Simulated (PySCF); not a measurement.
# C2H6F2Si: the cost of one run

Method: levels as typed in each script, gas phase, geometry from GFN2-xTB; program: PySCF 2.14.0.

## Step 1: Starting geometry

SMILES `C[Si](C)(F)F`, 11 atoms, charge 0, spin multiplicity 1.

Bond lengths: C1–Si2 1.885 Å, C1–H6 1.086 Å, C1–H7 1.087 Å, C1–H8 1.085 Å, Si2–C3 1.885 Å, Si2–F4 1.607 Å, Si2–F5 1.609 Å, C3–H9 1.087 Å, C3–H10 1.087 Å, C3–H11 1.086 Å. Angles: Si2–C1–H6 111.7°, Si2–C1–H7 110.5°, Si2–C1–H8 111.7°, H6–C1–H7 107.4°, H6–C1–H8 107.7°, H7–C1–H8 107.7°, C1–Si2–C3 117.3°, C1–Si2–F4 109.5°, C1–Si2–F5 109.4°, C3–Si2–F4 109.5°, C3–Si2–F5 109.4°, F4–Si2–F5 100.4°, Si2–C3–H9 110.5°, Si2–C3–H10 111.6°, Si2–C3–H11 111.6°, H9–C3–H10 107.9°, H9–C3–H11 107.4°, H10–C3–H11 107.5°.

As a file:

```xyz
11
C2H6F2Si
C    -1.6093    0.9747   -0.0023
Si    0.0000   -0.0066   -0.0007
C     1.6095    0.9746    0.0022
F     0.0023   -1.0367   -1.2347
F    -0.0021   -1.0359    1.2360
H    -1.6922    1.6109    0.8737
H    -2.4648    0.3041    0.0017
H    -1.6917    1.6084   -0.8790
H     2.4651    0.3040   -0.0013
H     1.6881    1.6127    0.8785
H     1.6925    1.6102   -0.8742
```

## Step 2: Density, bond paths and surface potential (PBE0/def2-tzvp)

input.py reads:

```python
import numpy as np
from pyscf import gto, scf, dft
from pyscf.scf import atom_ks, atom_hf
from scipy.linalg import block_diag

def solve(mol, dm0=None, hcore=None):
    mf = (dft.UKS if mol.spin else dft.RKS)(mol, xc='pbe0')
    mf.grids.level = 3
    mf = mf.density_fit(auxbasis='def2-universal-jkfit')
    mf.conv_tol, mf.max_cycle = 1e-8, 80
    if hcore is not None:
        mf.get_hcore = lambda *args: hcore
    mf.kernel(dm0)
    if not mf.converged:
        mf = mf.newton().run(mf.mo_coeff, mf.mo_occ, max_cycle=30)
    assert mf.converged, 'SCF not converged'
    return mf

mol = gto.M(atom='''
C     -1.60927     0.97465    -0.00231
Si     0.00001    -0.00656    -0.00072
C      1.60952     0.97458     0.00225
F      0.00226    -1.03672    -1.23474
F     -0.00209    -1.03592     1.23597
H     -1.69221     1.61086     0.87368
H     -2.46484     0.30415     0.00170
H     -1.69168     1.60836    -0.87895
H      2.46506     0.30405    -0.00133
H      1.68806     1.61272     0.87847
H      1.69249     1.61022    -0.87416
''', basis='def2-tzvp', charge=0, spin=0, verbose=4)
mf = solve(mol)
mf.analyze()
# spherically averaged free atoms, for the promolecule
atm = atom_ks.get_atm_nrks(mol, xc='pbe0')
pro = block_diag(*[(atm[a[0]][2] * atm[a[0]][3]) @ atm[a[0]][2].T for a in mol._atom])
np.savez('result.npz', e=mf.e_tot, c=mf.mo_coeff, occ=mf.mo_occ, eps=mf.mo_energy, pro=pro, dip=mf.dip_moment(verbose=0), s2=mf.spin_square()[0])
```

Run with:

```sh
> OMP_NUM_THREADS=1 python input.py
```

What time and memory should one allow on 1 thread of Arm Neoverse V1, shared host?

About 29 s, with a peak of 0.74 GiB.
